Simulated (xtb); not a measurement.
# [WClO3]− ([WO3Cl]-) at GFN2-xTB

Wanted: a structure relaxation of [WClO3]− ([WO3Cl]-). 

Program for the calculation: xtb 6.7.1.

1 further run of the same task is left out (set aside as unsound or not needed).

## (1) Starting point

[WClO3]− has 5 atoms, charge -1, and is taken as a singlet. SMILES: `[O]=[W-](=[O])(=[O])[Cl]`. All atoms were displaced at random from a relaxed shape. The run starts from this shape.

Bond lengths: W1–O2 1.714 Å, W1–O3 1.725 Å, W1–O4 1.642 Å, W1–Cl5 2.351 Å. Angles: O2–W1–O3 111.0°, O2–W1–O4 115.8°, O2–W1–Cl5 102.2°, O3–W1–O4 121.0°, O3–W1–Cl5 99.6°, O4–W1–Cl5 103.5°.

## (2) A structure relaxation at GFN2-xTB

xtb.inp

```
$chrg -1
$spin 0
$end
```

geom.xyz

```xyz
5
start
W      0.071750     0.251940     0.064640
O      0.063690     0.002440     1.759940
O      1.653100     0.023700    -0.586290
O     -0.904650     1.452210    -0.484860
Cl    -0.964220    -1.703480    -0.729560
```

Command:

```bash
$ xtb geom.xyz -o lax --gfn 2 -I xtb.inp > run.log
```

Output:

```text
* xtb version 6.7.1
[...]
          :  # basis functions                  32          :
[...]
          :  # electrons                        32          :
[...]
          :  Hamiltonian                  GFN2-xTB          :
[...]
          :  net charge                         -1          :
          :  unpaired electrons                  0          :
[...]
   *** convergence criteria satisfied after 26 iterations ***
[...]
   *** GEOMETRY OPTIMIZATION CONVERGED AFTER 7 ITERATIONS ***
[...]
   *** convergence criteria satisfied after 3 iterations ***
[...]
         ::                     SUMMARY                     ::
         :::::::::::::::::::::::::::::::::::::::::::::::::::::
         :: total energy             -19.556090246483 Eh    ::
         :: gradient norm              0.000905427342 Eh/a0 ::
         :: HOMO-LUMO gap              4.635522605023 eV    ::
         ::.................................................::
         :: SCC energy               -19.614734950526 Eh    ::
         :: -> isotropic ES            0.176771587722 Eh    ::
         :: -> anisotropic ES         -0.013174164837 Eh    ::
         :: -> anisotropic XC         -0.018819951509 Eh    ::
         :: -> dispersion             -0.004724486584 Eh    ::
         :: repulsion energy           0.058644704043 Eh    ::
         :: add. restraining           0.000000000000 Eh    ::
         :: total charge              -1.000000000000 e     ::
         :::::::::::::::::::::::::::::::::::::::::::::::::::::
[...]
        16        2.0000           -0.2317709              -6.3068 (HOMO)
        17                         -0.0614185              -1.6713 (LUMO)
[...]
     #   Z          covCN         q      C6AA      α(0)
     1  74 W        3.352     1.064   392.131    43.675
     2   8 O        0.830    -0.611    26.401     6.888
     3   8 O        0.830    -0.611    26.409     6.889
     4   8 O        0.830    -0.611    26.401     6.888
     5  17 Cl       0.862    -0.231   106.426    15.782
[...]
     #   Z sym  total        # sym  WBO       # sym  WBO       # sym  WBO
 ---------------------------------------------------------------------------
     1  74 W    6.947 --     4 O    1.955     2 O    1.955     3 O    1.955
                             5 Cl   1.082
     2   8 O    2.220 --     1 W    1.955
     3   8 O    2.220 --     1 W    1.955
     4   8 O    2.220 --     1 W    1.955
     5  17 Cl   1.292 --     1 W    1.082
 ---------------------------------------------------------------------------
[...]
molecular dipole:
                 x           y           z       tot (Debye)
 q only:       -0.370      -0.717      -0.306
   full:       -0.180      -0.386      -0.168       1.163
molecular quadrupole (traceless):
[...]
          | TOTAL ENERGY              -19.556090246483 Eh   |
          | GRADIENT NORM               0.000905427342 Eh/α |
          | HOMO-LUMO GAP               4.635522605023 eV   |
           -------------------------------------------------
[...]
```

Standard error:

```text
normal termination of xtb
```

Run time: 0.07 s. Hardware: 1 thread of Intel Xeon Platinum 8375C at 2.90GHz (Ice Lake), shared host.

Steps, from the record of the run:

```csv
step,energy from the first frame kept (eV)
0,0.0000
1,-0.1148
2,-0.1494
3,-0.1516
4,-0.1513
5,-0.1520
6,-0.1521
```

After the run. Bond lengths: W1–O2 1.705 Å, W1–O3 1.706 Å, W1–O4 1.705 Å, W1–Cl5 2.274 Å. Angles: O2–W1–O3 113.8°, O2–W1–O4 113.9°, O2–W1–Cl5 104.6°, O3–W1–O4 114.0°, O3–W1–Cl5 104.7°, O4–W1–Cl5 104.4°.

## (3) What came out

At GFN2-xTB:

| quantity | value |
| --- | --- |
| total energy at the end | -19.55609 Eh |
| HOMO energy | -6.31 eV |
| LUMO energy | -1.67 eV |
| HOMO–LUMO gap | 4.64 eV |
| dispersion energy | -12.40 kJ/mol |
| mean polarisability (D4 model) | 80.1 bohr³ |

**Reading.** At the final geometry: Bond lengths: W1–O2 1.705 Å, W1–O3 1.706 Å, W1–O4 1.705 Å, W1–Cl5 2.274 Å. Angles: O2–W1–O3 113.8°, O2–W1–O4 113.9°, O2–W1–Cl5 104.6°, O3–W1–O4 114.0°, O3–W1–Cl5 104.7°, O4–W1–Cl5 104.4°. The optimisation took 7 steps and changed the energy by -0.152 eV. Mulliken charges run from -0.61 on O3 to +1.06 on W1.
